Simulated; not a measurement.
# C2H6ClNOSi: molecular dynamics, part 2 of 3

Purpose: to follow the molecule's vibrations and see whether its bonds hold. The start is relaxed first. Runs: 166 steps of 0.25 fs at constant energy, with velocities drawn for 400 K; 166 steps of 1 fs under a Nosé-Hoover thermostat at 500 K; 166 steps of 0.5 fs under a Langevin thermostat at 300 K. SMILES of the start: CNC(=O)[SiH2]Cl.

RKS CAM-B3LYP-D4/STO-3G. The steps go on from the part before.

## Step 7: Snapshots as a file

Positions (Å) and forces (eV/Å):

```xyz
12
time_fs=5.2 T=180 dE=0.2844
C    -1.571   -1.230    0.566    0.527   -0.474    1.815
N    -0.417   -0.587   -0.091   -1.603   -0.901   -0.108
C     0.328    0.374    0.588    2.032    1.203   -1.005
O     0.253    0.627    1.804   -0.433   -0.136    0.487
Si    1.653    1.259   -0.577   -1.428   -0.632    0.784
Cl    1.146    0.719   -2.571    0.247    0.245    0.452
H    -1.453   -2.339    0.512   -0.681    0.576   -0.324
H    -1.488   -0.967    1.639    0.351   -0.101   -0.120
H    -2.573   -0.844    0.315    0.066   -0.321   -0.928
H    -0.410   -0.651   -1.122    0.397    0.325   -0.379
H     1.412    2.663   -0.327    0.441    0.016   -0.442
H     2.983    0.798   -0.259    0.084    0.200   -0.231
12
time_fs=10.5 T=224 dE=0.2282
C    -1.582   -1.238    0.590   -0.934    0.520   -0.085
N    -0.440   -0.613   -0.077    0.271    0.391   -0.933
C     0.331    0.374    0.586    1.223    0.456    0.019
O     0.256    0.642    1.814   -0.326   -0.355   -0.755
Si    1.657    1.255   -0.573   -1.586   -0.660    0.622
Cl    1.154    0.729   -2.591    0.329    0.315    0.822
H    -1.535   -2.315    0.491   -0.038   -0.924   -0.106
H    -1.453   -0.979    1.643   -0.196    0.103    0.453
H    -2.596   -0.896    0.234    0.926   -0.070    0.190
H    -0.355   -0.648   -1.126   -0.174   -0.013    0.606
H     1.374    2.641   -0.275    0.480    0.099   -0.559
H     2.999    0.834   -0.243    0.024    0.138   -0.274
12
time_fs=15.5 T=205 dE=0.2519
C    -1.598   -1.249    0.618    0.391   -1.467   -0.346
N    -0.459   -0.631   -0.072    1.794    1.478    1.107
C     0.357    0.384    0.583   -0.522   -0.882    0.512
O     0.255    0.651    1.813   -0.058   -0.311   -1.094
Si    1.648    1.246   -0.564   -0.748   -0.353   -0.411
Cl    1.164    0.740   -2.604    0.274    0.231    1.056
H    -1.634   -2.370    0.459    0.555    0.917    0.530
H    -1.460   -0.984    1.693   -0.539   -0.149   -0.575
H    -2.529   -0.922    0.160   -0.800    0.744    0.368
H    -0.332   -0.650   -1.090   -0.417   -0.342   -0.755
H     1.447    2.649   -0.353    0.104    0.276   -0.279
H     3.021    0.899   -0.290   -0.034   -0.142   -0.112
12
time_fs=20.8 T=239 dE=0.2090
C    -1.613   -1.275    0.635   -0.698    2.621   -1.528
N    -0.450   -0.627   -0.056    0.581    0.076   -0.004
C     0.377    0.376    0.588   -0.990   -0.928   -0.402
O     0.252    0.656    1.798   -0.006   -0.032    0.256
Si    1.631    1.234   -0.558    0.298    0.875   -1.434
Cl    1.176    0.754   -2.611    0.116    0.028    0.991
H    -1.623   -2.343    0.517    0.089   -1.200   -0.211
H    -1.575   -1.008    1.685    0.184    0.145    0.665
H    -2.559   -0.821    0.190    0.820   -0.840    0.653
H    -0.408   -0.717   -1.107    0.028    0.167    0.749
H     1.551    2.693   -0.503   -0.247   -0.544    0.135
H     3.031    0.930   -0.366   -0.175   -0.367    0.131
12
time_fs=26.0 T=123 dE=0.3590
C    -1.629   -1.270    0.635    2.086   -0.663    1.862
N    -0.431   -0.622   -0.033   -1.718   -1.452    0.415
C     0.376    0.351    0.586   -0.206    0.496   -0.198
O     0.249    0.660    1.785    0.013    0.010    0.789
Si    1.617    1.228   -0.566    0.607   -0.238   -1.656
Cl    1.189    0.768   -2.610   -0.079   -0.190    0.593
H    -1.582   -2.405    0.554   -0.262    1.460   -0.253
H    -1.650   -1.023    1.730    0.696   -0.149   -0.711
H    -2.548   -0.842    0.294   -1.302    0.137   -1.183
H    -0.472   -0.753   -1.056    0.581    0.381   -0.468
H     1.595    2.651   -0.619   -0.365    0.503    0.517
H     3.004    0.871   -0.410   -0.051   -0.295    0.294
12
time_fs=31.0 T=227 dE=0.2240
C    -1.623   -1.257    0.654   -1.062    1.444   -1.244
N    -0.438   -0.639   -0.008   -0.876   -0.818   -1.126
C     0.370    0.336    0.582   -0.092    1.213    0.715
O     0.246    0.664    1.784    0.169   -0.092    0.272
Si    1.608    1.222   -0.587    0.434    0.132   -0.663
Cl    1.201    0.780   -2.605   -0.234   -0.319   -0.014
H    -1.586   -2.316    0.522    0.098   -1.557   -0.156
H    -1.579   -1.042    1.712    0.077    0.386    0.821
H    -2.634   -0.913    0.230    1.587   -0.123    0.558
H    -0.415   -0.706   -1.050    0.049   -0.045    0.151
H     1.556    2.675   -0.610   -0.068   -0.338    0.514
H     2.960    0.750   -0.385   -0.082    0.115    0.172
12
time_fs=36.2 T=150 dE=0.3240
C    -1.620   -1.237    0.664    1.625   -2.907    0.783
N    -0.459   -0.669    0.000    1.810    1.371   -1.161
C     0.361    0.343    0.589   -0.570    0.268   -0.176
O     0.246    0.667    1.788    0.129    0.011    0.418
Si    1.603    1.216   -0.614   -0.040   -0.445    1.125
Cl    1.212    0.790   -2.600   -0.313   -0.304   -0.678
H    -1.581   -2.364    0.489   -0.048    1.130    0.736
H    -1.490   -1.002    1.756   -0.587   -0.092   -0.923
H    -2.541   -0.951    0.216   -1.671    1.161   -0.236
H    -0.346   -0.670   -1.038   -0.656   -0.536    0.105
H     1.497    2.647   -0.480    0.203   -0.026    0.099
H     2.898    0.649   -0.319    0.119    0.370   -0.092
12
time_fs=41.5 T=203 dE=0.2554
C    -1.607   -1.254    0.673   -1.617    1.808   -0.959
N    -0.452   -0.678   -0.010    0.953    0.648    0.169
C     0.340    0.357    0.593   -0.110   -0.034   -0.957
O     0.248    0.670    1.798   -0.073   -0.121    0.024
Si    1.597    1.206   -0.631   -0.340   -0.354    2.453
Cl    1.221    0.798   -2.600   -0.325   -0.200   -1.095
H    -1.590   -2.324    0.592   -0.288   -1.279   -0.090
H    -1.516   -0.955    1.709   -0.003    0.130    0.840
H    -2.585   -0.812    0.255    1.290   -0.938    0.655
H    -0.414   -0.752   -1.038   -0.036   -0.043   -0.408
H     1.487    2.607   -0.323    0.254    0.148   -0.382
H     2.868    0.637   -0.274    0.296    0.236   -0.248
```

On run 1: The temperature starts at 400 K and averages 199 K in the second half, where it ranges from 120 to 247 K; a mean near half the start is what vibrations about a minimum give, since they share energy equally between motion and strain. The total energy strays from its start by at most 0.06 meV/atom, 0.3 % of the mean kinetic energy, which is good for a step of 0.25 fs. The bonds all hold.

## Step 8: Run 2

166 steps of 1 fs under a Nosé-Hoover thermostat at 500 K, starting from the last frame of an earlier run, with new velocities.

File input.yaml:

```yaml
crystal:
  periodic: [false, false, false]
  atoms:
    - { symbol: C, position_ang: [-1.606612, -1.253705, 0.673017] }
    - { symbol: "N", position_ang: [-0.451476, -0.678036, -0.009729] }
    - { symbol: C, position_ang: [0.340394, 0.357255, 0.592832] }
    - { symbol: O, position_ang: [0.247572, 0.670008, 1.797851] }
    - { symbol: Si, position_ang: [1.597045, 1.205844, -0.630968] }
    - { symbol: Cl, position_ang: [1.220812, 0.798356, -2.600369] }
    - { symbol: H, position_ang: [-1.58999, -2.323629, 0.592359] }
    - { symbol: H, position_ang: [-1.516024, -0.954703, 1.709408] }
    - { symbol: H, position_ang: [-2.585122, -0.812231, 0.25452] }
    - { symbol: H, position_ang: [-0.413778, -0.75218, -1.037775] }
    - { symbol: H, position_ang: [1.487388, 2.607201, -0.323061] }
    - { symbol: H, position_ang: [2.868169, 0.637121, -0.274323] }
basis:
  gaussian: { orbitals: STO-3G }
hamiltonian:
  xc: cam_b3lyp
  dispersion: d4
md:
  timestep: 1.0
  n_steps: 166
  ensemble: nvt_nose_hoover
  temperature: 500.0
  initial_velocities: maxwell_boltzmann
  seed: 221707
scf:
  lower_state_search: "off"
```

The run is started by

```bash
> dft run input.yaml --threads 1 --pin off --max-ram 2048MiB --backend cpu --events-out ev --progress --plain --runs-dir out
```

The program printed (excerpt; [...] marks lines left out):

```text
Warning: RAYON_NUM_THREADS=1 ignored (pool sized by the plan → 1); use --threads N
[...]
Functional definition: CAM-B3LYP
[...]
625 factors; integrals over basis functions are off by at most 1.6e-5 eV
246 factors; integrals over basis functions are off by at most 6.5e-7 eV
[...]
mean field -25804.50301561 eV, -948.2979949032 hartree, gradient 2.8e-6 eV, S^2 0.000000; 0 other end points of the search recorded, 0 dependent functions left out
[...]
md step    60: t =    60.00 fs  T =   460.8 K  F+E_penalty+E_count = -25804.65553772 eV  E_kin = 0.595694 eV  conserved = -25804.10613769 eV  (21 SCF iters, 3 dispersion substeps)
[...]
md step    78: t =    78.00 fs  T =   359.6 K  F+E_penalty+E_count = -25804.48356833 eV  E_kin = 0.464867 eV  conserved = -25804.09957785 eV  (21 SCF iters, 3 dispersion substeps)
md step    79: t =    79.00 fs  T =   435.5 K  F+E_penalty+E_count = -25804.58817186 eV  E_kin = 0.562953 eV  conserved = -25804.10835192 eV  (22 SCF iters, 3 dispersion substeps)
```

## Step 9: The output, continued: dynamics from the last frame of an earlier run

Output, continued (excerpt; [...] marks lines left out):

```text
md step    80: t =    80.00 fs  T =   424.1 K  F+E_penalty+E_count = -25804.56684523 eV  E_kin = 0.548248 eV  conserved = -25804.10420002 eV  (21 SCF iters, 3 dispersion substeps)
[...]
md step   101: t =   101.00 fs  T =   288.9 K  F+E_penalty+E_count = -25804.32811315 eV  E_kin = 0.373401 eV  conserved = -25804.09275619 eV  (22 SCF iters, 3 dispersion substeps)
[...]
Atom 9 at     0.373505    -1.457938    -0.439556 Å, force    -0.204965    -0.161240    -0.414786 eV/Å
Atom 10 at     2.251633     2.219641    -0.347098 Å, force     0.113722    -0.449951     0.184097 eV/Å
Atom 11 at     2.951721     0.010258    -0.904519 Å, force     0.054690    -0.379921     0.533073 eV/Å
Dipole moment:     0.202210    -0.344296     0.208748 e Å
Checks for a lower state left out: stability, starts, cluster_reference, orbital_swaps, neighbouring_geometries, increment
```

It took 4.4 min on 1 thread of Intel Xeon 6975P-C (Granite Rapids), shared host; peak memory 0.13 GiB.

## Step 10: What the atoms did

The trajectory, every 7 steps (energies from step 0):

```csv
time (fs),T (K),potential energy change (meV/atom),conserved energy change (meV/atom)
0.0,500,0.0,0.00
7.0,402,10.8,0.19
14.0,327,19.0,0.22
21.0,321,20.1,0.46
28.0,346,17.5,0.12
35.0,363,16.4,0.48
42.0,510,0.6,-0.11
49.0,264,28.9,0.88
56.0,397,14.5,-0.04
63.0,519,2.7,0.36
70.0,404,15.7,-0.13
77.0,285,30.8,1.06
84.0,364,22.5,0.01
91.0,292,32.4,0.86
98.0,514,8.7,-0.49
105.0,335,31.1,0.92
112.0,315,34.6,0.33
119.0,406,28.0,1.10
126.0,512,17.5,-0.23
133.0,373,35.7,0.91
140.0,453,28.7,0.14
147.0,387,39.4,1.19
154.0,460,33.2,0.40
161.0,481,33.3,0.78
166.0,319,52.8,1.40
```

time (fs), T (K) and a bar:
```
      0.0        500 #############################
      7.0        402 #################
     14.0        327 ########
     22.0        370 #############
     29.0        287 ###
     36.0        412 ##################
     43.0        506 #############################
     51.0        386 ###############
     58.0        265 
     65.0        473 #########################
     72.0        389 ###############
     79.0        436 #####################
     87.0        291 ###
     94.0        336 #########
    101.0        289 ###
    108.0        472 #########################
    115.0        443 ######################
    123.0        384 ##############
    130.0        309 #####
    137.0        423 ###################
    144.0        469 #########################
    152.0        512 ##############################
    159.0        479 ##########################
    166.0        319 #######
```

Maxima of the velocity power spectrum (cm⁻¹, relative height; resolution about 400 cm⁻¹): 550 (45), 900 (44), 1810 (68), 3520 (47).

## Step 11: Positions and forces

Positions (Å) and forces (eV/Å):

```xyz
12
time_fs=21.0 T=321 dE=0.2409
C    -1.588   -1.282    0.683   -0.708    2.321   -2.067
N    -0.354   -0.716    0.025   -0.068    0.545   -0.325
C     0.277    0.437    0.641    1.201   -1.521   -4.717
O     0.127    0.711    1.804   -0.611    1.245    3.808
Si    1.683    1.149   -0.569   -1.135    0.114   -1.326
Cl    1.166    0.831   -2.672    0.090    0.034    1.552
H    -1.533   -2.332    0.531   -0.286   -1.841    0.113
H    -1.629   -1.015    1.744    0.194    0.108    0.113
H    -2.500   -0.868    0.122    0.994   -0.688    1.122
H    -0.381   -0.729   -1.046    0.023    0.148    1.213
H     2.008    2.547   -0.521   -0.369    0.267    0.267
H     2.923    0.495   -0.422    0.674   -0.731    0.246
12
time_fs=42.0 T=510 dE=0.0073
C    -1.523   -1.280    0.659    1.922   -0.649   -0.083
N    -0.295   -0.714   -0.023   -0.623    0.353    2.075
C     0.343    0.431    0.631    0.102   -1.811   -4.089
O     0.022    0.827    1.740   -0.394    0.689    2.146
Si    1.704    1.056   -0.591    0.678    0.321    0.971
Cl    1.117    0.866   -2.604   -0.124   -0.031    0.243
H    -1.499   -2.407    0.588   -0.128    1.063    0.309
H    -1.435   -0.916    1.713   -0.227   -0.429   -0.571
H    -2.436   -0.907    0.211   -0.792    0.270   -0.295
H    -0.209   -0.806   -1.052   -0.093    0.084   -0.251
H     1.946    2.457   -0.285    0.127   -0.290   -0.339
H     2.913    0.238   -0.442   -0.448    0.431   -0.118
12
time_fs=62.0 T=525 dE=0.0217
C    -1.467   -1.286    0.648    1.725   -2.155    1.076
N    -0.295   -0.739   -0.022    1.036    0.209   -0.729
C     0.341    0.413    0.511   -0.177   -0.124   -0.046
O    -0.006    0.918    1.595   -0.205    0.120    0.698
Si    1.762    1.004   -0.569    0.716    0.052    0.417
Cl    1.054    0.893   -2.509   -0.167   -0.160   -0.884
H    -1.431   -2.439    0.607   -0.165    1.877    0.471
H    -1.369   -0.854    1.673   -0.450   -0.613   -0.317
H    -2.355   -0.950    0.185   -2.042    0.594   -0.749
H    -0.116   -0.926   -1.031   -0.300   -0.148    0.094
H     2.051    2.394   -0.319    0.234   -0.122    0.068
H     2.897    0.093   -0.445   -0.205    0.473   -0.099
12
time_fs=83.0 T=368 dE=0.2645
C    -1.484   -1.327    0.656    0.359   -1.400   -0.099
N    -0.277   -0.825   -0.015    1.502    1.089   -1.520
C     0.325    0.421    0.416   -0.938    1.175    4.225
O    -0.068    1.005    1.510    0.823   -1.615   -2.806
Si    1.891    0.996   -0.520   -1.567   -0.073   -1.661
Cl    0.979    0.911   -2.480    0.720    0.214    0.532
H    -1.421   -2.467    0.684   -0.146    1.493    0.485
H    -1.482   -0.834    1.641   -0.246   -0.371    0.152
H    -2.382   -1.072    0.095   -0.651    0.290   -0.113
H    -0.263   -0.897   -1.070   -0.054   -0.257    0.572
H     2.425    2.299   -0.248   -0.376    0.308    0.119
H     2.997    0.125   -0.571    0.574   -0.855    0.116
12
time_fs=104.0 T=322 dE=0.3832
C    -1.472   -1.305    0.639   -0.816    1.560   -2.762
N    -0.198   -0.831   -0.001    0.511    0.881    1.158
C     0.422    0.392    0.495   -3.595    1.760    3.022
O    -0.190    1.056    1.467    2.852   -2.482   -3.253
Si    1.891    0.929   -0.596    0.178    0.408    1.906
Cl    0.966    0.946   -2.425   -0.201   -0.068   -1.435
H    -1.401   -2.369    0.735    0.022   -1.349    0.764
H    -1.550   -0.744    1.577   -0.188   -0.126    0.248
H    -2.393   -1.123   -0.045    1.530    0.089    1.304
H    -0.074   -0.949   -1.019   -0.216   -0.417   -0.498
H     2.299    2.285   -0.261    0.019   -0.374   -0.177
H     2.990   -0.011   -0.527   -0.096    0.116   -0.276
12
time_fs=124.0 T=385 dE=0.3809
C    -1.431   -1.242    0.591   -1.169    2.034   -3.665
N    -0.091   -0.859    0.095    0.591    0.038   -0.262
C     0.361    0.419    0.477   -0.878    1.095    3.001
O    -0.179    1.053    1.454    0.864   -0.954   -1.827
Si    1.848    0.874   -0.532    0.750    0.147   -2.140
Cl    0.947    0.980   -2.473    0.280    0.043    0.336
H    -1.431   -2.277    0.752   -0.202   -2.419    1.200
H    -1.610   -0.580    1.458   -0.159   -0.359   -0.057
H    -2.201   -1.072   -0.277    1.125    0.008    2.017
H     0.329   -1.213   -0.808   -1.023   -0.155    0.545
H     2.407    2.180   -0.313    0.168   -0.037    0.270
H     2.832   -0.196   -0.760   -0.346    0.560    0.581
12
time_fs=145.0 T=511 dE=0.2894
C    -1.488   -1.264    0.540   -0.114    0.407   -1.670
N    -0.063   -0.962    0.252    1.304    1.220   -0.120
C     0.369    0.413    0.583    1.099   -1.866   -2.587
O    -0.170    1.070    1.448   -1.358    1.608    2.308
Si    1.839    0.880   -0.590   -0.912   -0.235    0.725
Cl    0.960    1.021   -2.513    0.465   -0.022    0.381
H    -1.575   -2.320    0.836   -0.236    0.167    0.815
H    -1.760   -0.469    1.277   -0.410   -0.957   -0.130
H    -2.075   -1.182   -0.422    0.142    0.294    1.029
H     0.257   -1.127   -0.733   -0.508   -0.628   -0.006
H     2.598    2.016   -0.198   -0.036    0.744   -0.171
H     2.709   -0.223   -0.453    0.565   -0.730   -0.573
12
time_fs=166.0 T=319 dE=0.6331
C    -1.553   -1.293    0.538    1.734   -1.925    2.191
N    -0.102   -1.013    0.368    1.131    2.202    0.595
C     0.376    0.409    0.622    2.183   -6.007   -5.065
O    -0.152    1.082    1.443   -2.427    3.639    3.935
Si    1.824    0.858   -0.634   -0.086    1.304    0.765
Cl    1.004    1.066   -2.526   -0.613   -0.110   -0.717
H    -1.662   -2.381    0.945   -0.138    2.362   -0.008
H    -1.886   -0.451    1.188   -0.467   -0.916   -0.027
H    -2.043   -1.314   -0.396   -1.281    0.441   -1.970
H     0.373   -1.458   -0.440   -0.205   -0.161   -0.415
H     2.252    2.220   -0.347    0.114   -0.450    0.184
H     2.952    0.010   -0.904    0.055   -0.380    0.533
```

Reading of run 2. Against a set 500 K the second half averages 402 K with a spread of 78 K; 30 meV/atom has gone into potential energy, and a thermostat that acts over some 100 fs has not made it up in 166 fs. The conserved energy strays from its start by at most 1.57 meV/atom, 3.7 % of the mean kinetic energy, fair for a step of 1 fs. No bond forms or breaks.

## Step 12: Run 3

166 steps of 0.5 fs under a Langevin thermostat at 300 K, starting from the last frame of an earlier run, with new velocities.

File input.yaml:

```yaml
crystal:
  periodic: [false, false, false]
  atoms:
    - { symbol: C, position_ang: [-1.553079, -1.292715, 0.538385] }
    - { symbol: "N", position_ang: [-0.102501, -1.013196, 0.368374] }
    - { symbol: C, position_ang: [0.375968, 0.409426, 0.622122] }
    - { symbol: O, position_ang: [-0.151688, 1.081919, 1.442686] }
    - { symbol: Si, position_ang: [1.823906, 0.858329, -0.634322] }
    - { symbol: Cl, position_ang: [1.003861, 1.066241, -2.526241] }
    - { symbol: H, position_ang: [-1.662096, -2.381224, 0.944917] }
    - { symbol: H, position_ang: [-1.885988, -0.451248, 1.187648] }
    - { symbol: H, position_ang: [-2.043081, -1.313946, -0.395458] }
    - { symbol: H, position_ang: [0.373505, -1.457938, -0.439556] }
    - { symbol: H, position_ang: [2.251633, 2.219641, -0.347098] }
    - { symbol: H, position_ang: [2.951721, 0.010258, -0.904519] }
basis:
  gaussian: { orbitals: STO-3G }
hamiltonian:
  xc: cam_b3lyp
  dispersion: d4
md:
  timestep: 0.5
  n_steps: 166
  ensemble: nvt_langevin
  temperature: 300.0
  initial_velocities: maxwell_boltzmann
  seed: 56494
  friction: 0.05
scf:
  lower_state_search: "off"
```

The run is started by

```bash
> dft run input.yaml --threads 1 --pin off --max-ram 2048MiB --backend cpu --events-out ev --progress --plain --runs-dir out
```

The program printed (excerpt; [...] marks lines left out):

```text
Warning: RAYON_NUM_THREADS=1 ignored (pool sized by the plan → 1); use --threads N
[...]
[... 1 set-up line as earlier in the session ...]
[...]
625 factors; integrals over basis functions are off by at most 9.9e-6 eV
247 factors; integrals over basis functions are off by at most 6.7e-7 eV
[...]
mean field -25803.86957168 eV, -948.2747162683 hartree, gradient 4.6e-6 eV, S^2 0.000000; 0 other end points of the search recorded, 0 dependent functions left out
[...]
md step    80: t =    40.00 fs  T =   360.3 K  F+E_penalty+E_count = -25804.55662093 eV  E_kin = 0.558839 eV  (21 SCF iters, 3 dispersion substeps)
md step    81: t =    40.50 fs  T =   368.4 K  F+E_penalty+E_count = -25804.56047542 eV  E_kin = 0.571443 eV  (21 SCF iters, 3 dispersion substeps)
md step    82: t =    41.00 fs  T =   404.8 K  F+E_penalty+E_count = -25804.57514759 eV  E_kin = 0.627903 eV  (21 SCF iters, 3 dispersion substeps)
```

## Step 13: The output, continued: dynamics from the last frame of an earlier run

Output, continued (excerpt; [...] marks lines left out):

```text
md step    83: t =    41.50 fs  T =   402.1 K  F+E_penalty+E_count = -25804.58962766 eV  E_kin = 0.623780 eV  (21 SCF iters, 3 dispersion substeps)
[...]
md step   104: t =    52.00 fs  T =   453.4 K  F+E_penalty+E_count = -25804.55064987 eV  E_kin = 0.703209 eV  (22 SCF iters, 3 dispersion substeps)
[...]
Atom 9 at     0.377657    -1.706417    -0.190807 Å, force    -0.155299     0.509976    -0.030992 eV/Å
Atom 10 at     2.078029     2.241781    -0.119830 Å, force     0.100282    -0.091478    -0.114536 eV/Å
Atom 11 at     2.799673     0.007333    -0.383101 Å, force     1.651989    -1.127914     0.110322 eV/Å
Dipole moment:     0.192013    -0.351189     0.202255 e Å
Checks for a lower state left out: stability, starts, cluster_reference, orbital_swaps, neighbouring_geometries, increment
```

It took 4.8 min on 1 thread of Intel Xeon 6975P-C (Granite Rapids), shared host; peak memory 0.13 GiB.

## Step 14: Frames and traces

The trajectory, every 12 steps (energies from step 0):

```csv
time (fs),T (K),potential energy change (meV/atom)
0.0,275,0.0
6.0,444,-15.7
12.0,433,-30.4
18.0,277,-1.8
24.0,538,-42.1
30.0,335,-20.5
36.0,326,-28.9
42.0,409,-40.3
48.0,236,-10.7
54.0,347,-22.3
60.0,336,-24.1
66.0,357,-22.1
72.0,453,-36.9
78.0,382,-33.5
83.0,279,-19.2
```

time (fs), T (K) and a bar:
```
      0.0        275 ####
      3.5        560 ##############################
      7.0        438 ###################
     11.0        300 ######
     14.5        458 #####################
     18.0        277 ####
     21.5        416 #################
     25.5        522 ###########################
     29.0        365 ############
     32.5        361 ############
     36.0        326 #########
     39.5        331 #########
     43.5        438 ###################
     47.0        283 #####
     50.5        384 ##############
     54.0        347 ###########
     57.5        230 
     61.5        351 ###########
     65.0        391 ###############
     68.5        448 ####################
     72.0        453 ####################
     76.0        344 ##########
     79.5        393 ###############
     83.0        279 ####
```

[end of part 2 of 3]
